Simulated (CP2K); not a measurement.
**SiH2OF2 (SMILES O[SiH](F)F): GFN2-xTB**

What is the vertical electron affinity of SiH2OF2 at GFN2-xTB? 

Program for the calculation: CP2K 2026.2.

6 further runs of the same task are left out: 1 that didn't finish, 5 set aside as unsound or not needed. Runs told in other sessions of the task aren't counted.

## Step 1: The system as given

SiH2OF2 has 6 atoms, charge 0, and is taken as a singlet. As SMILES, `O[SiH](F)F`. The coordinates come from a PBE0-D4/def2-TZVP relaxation. This is one conformer, not always the lowest.

Bond lengths: O1–Si2 1.614 Å, Si2–F3 1.584 Å, Si2–F4 1.584 Å, O1–H5 0.958 Å, Si2–H6 1.463 Å. Angles: O1–Si2–F3 111.2°, O1–Si2–F4 111.2°, F3–Si2–F4 105.5°, O1–Si2–H6 108.6°, F3–Si2–H6 110.2°, F4–Si2–H6 110.2°, Si2–O1–H5 120.9°.

## Step 2: The energy at GFN2-xTB

molecule.xyz reads:

```xyz
6

O      0.027700     1.137900    -0.556400
Si     0.121400    -0.236200     0.285200
F      0.731800    -1.405100    -0.592400
F     -1.315500    -0.739700     0.722100
H     -0.477400     1.183000    -1.369500
H      0.954100    -0.003800     1.464900
```

molecule.inp reads:

```
&GLOBAL
    PROJECT molecule
    RUN_TYPE ENERGY
    PRINT_LEVEL MEDIUM
&END

&FORCE_EVAL
    METHOD Quickstep
    &DFT
        CHARGE 0
        MULTIPLICITY 1
        &QS
            METHOD XTB
            EPS_DEFAULT 1.0E-10
            &XTB
                GFN_TYPE TBLITE
                &TBLITE
                    METHOD GFN2
                &END
                CHECK_ATOMIC_CHARGES F
            &END
        &END
        &POISSON
            PERIODIC NONE
            POISSON_SOLVER ANALYTIC
        &END
        &SCF
            SCF_GUESS ATOMIC
            EPS_SCF 1.0E-06
            MAX_SCF 150
            ADDED_MOS 4
            &DIAGONALIZATION
                ALGORITHM STANDARD
            &END
            &MIXING
                METHOD DIRECT_P_MIXING
                ALPHA 0.4
            &END
            &SMEAR ON
                METHOD FERMI_DIRAC
                ELECTRONIC_TEMPERATURE [K] 300
            &END
        &END
        &PRINT
            &MOMENTS
                PERIODIC F
                REFERENCE COM
                MAX_MOMENT 1
            &END
            &MO ON
                ENERGIES T
                OCCUPATION_NUMBERS T
                NDIGITS 6
                &EACH
                    QS_SCF 0
                &END
                ADD_LAST NUMERIC
            &END
            &HIRSHFELD OFF
            &END
        &END
    &END
    &SUBSYS
        &CELL
            ABC [angstrom] 18.3 18.6 18.8
            PERIODIC NONE
        &END
        &TOPOLOGY
            COORD_FILE_NAME molecule.xyz
            COORD_FILE_FORMAT XYZ
            &CENTER_COORDINATES
            &END
        &END
    &END
&END
```

Started as:

```bash
OMP_NUM_THREADS=1 cp2k.psmp -i molecule.inp > molecule.out 2>&1
```

What it wrote:

```text
CP2K| version string:                                       CP2K version 2026.2
[...]
 GLOBAL| Method name                                                        CP2K
[...]
 GLOBAL| Run type                                                         ENERGY
[...]
                             - Atoms:                                          6
[...]
                             - Spherical basis functions:                     23
[...]
 Number of electrons:                                                         26
[...]
  *** SCF run converged in    16 steps ***
[...]
  Fermi energy:                                                -0.18581386436297
[...]
 TB_DIPOLE| Moment [Debye]          0.14418420       1.27878749      -0.42807576
 TB_DIPOLE| Derivative [a.u.]       0.00000000       0.00000000       0.00000000
[...]
 ENERGY| Total FORCE_EVAL ( QS ) energy [hartree]            -16.460355399873649
[...]
```

Wall time 0.42 s (1 thread of Arm Neoverse N1, shared host); peak memory 0.24 GiB.

## Step 3: The doublet anion, same level

molecule.xyz is that of step 2.

run.inp reads:

```
&GLOBAL
    PROJECT_NAME run
    RUN_TYPE ENERGY
    PRINT_LEVEL MEDIUM
&END

&FORCE_EVAL
    METHOD Quickstep
    &DFT
        CHARGE -1
        MULTIPLICITY 2
        UKS T
        &QS
            METHOD XTB
            EPS_DEFAULT 1.0E-10
            &XTB
                GFN_TYPE TBLITE
                &TBLITE
                    METHOD GFN2
                &END
                CHECK_ATOMIC_CHARGES F
            &END
        &END
        &POISSON
            PERIODIC NONE
            POISSON_SOLVER ANALYTIC
        &END
        &SCF
            SCF_GUESS ATOMIC
            EPS_SCF 1.0E-06
            MAX_SCF 150
            ADDED_MOS 4
            &DIAGONALIZATION
                ALGORITHM STANDARD
            &END
            &MIXING
                METHOD DIRECT_P_MIXING
                ALPHA 0.4
            &END
            &SMEAR ON
                METHOD FERMI_DIRAC
                ELECTRONIC_TEMPERATURE [K] 300
                FIXED_MAGNETIC_MOMENT 1.0
            &END
        &END
        &PRINT
            &MOMENTS
                PERIODIC F
                REFERENCE COM
                MAX_MOMENT 1
            &END
            &MO ON
                ENERGIES T
                OCCUPATION_NUMBERS T
                NDIGITS 6
                &EACH
                    QS_SCF 0
                &END
                ADD_LAST NUMERIC
            &END
            &HIRSHFELD OFF
            &END
        &END
    &END
    &SUBSYS
        &CELL
            ABC 18.3 18.6 18.8
            PERIODIC NONE
        &END
        &TOPOLOGY
            COORD_FILE_NAME molecule.xyz
            COORD_FILE_FORMAT XYZ
            &CENTER_COORDINATES
            &END
        &END
    &END
&END
```

Started as:

```bash
OMP_NUM_THREADS=1 cp2k.psmp -i run.inp > run.out 2>&1
```

What it wrote:

```text
CP2K| version string:                                       CP2K version 2026.2
[...]
 GLOBAL| Method name                                                        CP2K
[...]
 GLOBAL| Run type                                                         ENERGY
[...]
                             - Atoms:                                          6
[...]
                             - Spherical basis functions:                     23
[...]
 Number of electrons:                                                         14
[...]
  *** SCF run converged in    18 steps ***
[...]
  Fermi energy:                                                 0.12420421020941
[...]
 TB_DIPOLE| Moment [Debye]         -0.39163892      -0.05387999      -0.60830572
 TB_DIPOLE| Derivative [a.u.]       0.00000000       0.00000000       0.00000000
[...]
 ENERGY| Total FORCE_EVAL ( QS ) energy [hartree]            -16.473710059493627
[...]
```

It took 0.48 s on 1 thread of Arm Neoverse N1, shared host; peak memory 0.24 GiB.

## Step 4: Summary of results

Level: GFN2-xTB.

| quantity | value |
| --- | --- |
| singlet SiH2OF2: total energy | -16.46036 Eh |
| singlet SiH2OF2: dipole moment (from atomic charges alone) | 1.36 D |
| singlet SiH2OF2: HOMO energy | -12.85 eV |
| singlet SiH2OF2: LUMO energy | -4.16 eV |
| singlet SiH2OF2: HOMO–LUMO gap | 8.69 eV |
| singlet SiH2OF2: dispersion energy | -6.29 kJ/mol |
| doublet anion: total energy | -16.47371 Eh |
| doublet anion: HOMO energy (highest over α and β) | 3.40 eV |
| doublet anion: LUMO energy (lowest over α and β) | 3.91 eV |
| doublet anion: dispersion energy | -8.13 kJ/mol |
| vertical electron affinity (to the doublet anion) | 0.363 eV |

At fixed nuclei the extra electron is bound by 0.36 eV (8.4 kcal/mol). A minimal valence basis can't be trusted even for the sign of an electron affinity. xTB total energies overstate such differences by several eV unless an empirical shift is taken off; none is applied here. The dipole (singlet SiH2OF2) comes from point charges on the atoms alone, without atomic dipoles, so it is partial. The HOMO (doublet anion) lies at positive energy, 3.40 eV: the electron is unbound at this level or held by a compact basis; values depend on the basis.
